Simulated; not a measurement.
# The series with 4 electrons, Au⁷⁵⁺ to Bk⁹³⁺

The task here is to estimate one member of a computed series from the others.

Program: a radial shooting solver on a logarithmic mesh, Libxc functionals. Level of theory: scalar-relativistic Kohn-Sham, SCAN, spin-unpolarised, spherical densities, finite nucleus. These are calculated values, not measurements, unless marked.

1 further run of the same task is left out (it didn't finish).

## Starting point

| Item | Value |
| --- | --- |
| electrons | 4 |
| ions | Au⁷⁵⁺, Tl⁷⁷⁺, Bi⁷⁹⁺, At⁸¹⁺, Fr⁸³⁺, Ac⁸⁵⁺, Pa⁸⁷⁺, Np⁸⁹⁺, Bk⁹³⁺ |
| configuration | [He] 2s2 |

The outer shells:

[He] 2s2
```
[He] core
2s [↑↓]
```

The first run:

The run's settings:

```text
Z 79
configuration [He] 2s2 2p0 3s0
relativity scalar-relativistic
functional scan,scan
spin unpolarised
nucleus finite rms 5.4371 fm
c 137.035999084
```

Steps of the session up to this table: Au⁷⁵⁺; Tl⁷⁷⁺; Bi⁷⁹⁺; At⁸¹⁺; Fr⁸³⁺; Ac⁸⁵⁺; Pa⁸⁷⁺; Np⁸⁹⁺; Bk⁹³⁺.

One table of the session follows, with a row left open; its other results are not shown here.

```
  ion  E (hartree)  ε(1s) (eV)  ε(2p, empty) (eV)  ε(3s, empty) (eV)
Au⁷⁵⁺   -8480.5468      -90377             -20667            -9442.2
Tl⁷⁷⁺   -8972.3078      -95624             -21818           -10005.0
Bi⁷⁹⁺   -9483.2631     -101074             -23005           -10589.7
At⁸¹⁺  -10014.2568     -106734             -24228           -11197.2
Fr⁸³⁺  -10565.7338     -112608             -25487           -11828.2
Ac⁸⁵⁺  -11139.4152     -118716             -26784           -12484.0
Pa⁸⁷⁺  -11735.7142     -125059             -28118           -13165.4
Np⁸⁹⁺            ?           ?                  ?                  ?
Bk⁹³⁺  -13672.5852     -145630             -32349           -15375.7
```

Estimate the missing values for Np⁸⁹⁺.

As computed: E (hartree): -12355.8136; ε(1s) (eV): -131651; ε(2p, empty) (eV): -29489; ε(3s, empty) (eV): -13873.6. In the column «E (hartree)» it lies between Bk⁹³⁺ (-13672.5852) and Pa⁸⁷⁺ (-11735.7142).

The configuration is held, so it need not be the ground state of every ion.

Time and hardware: 9 timed runs behind this needed 0.04 s of wall time each, on one thread (processor not recorded).
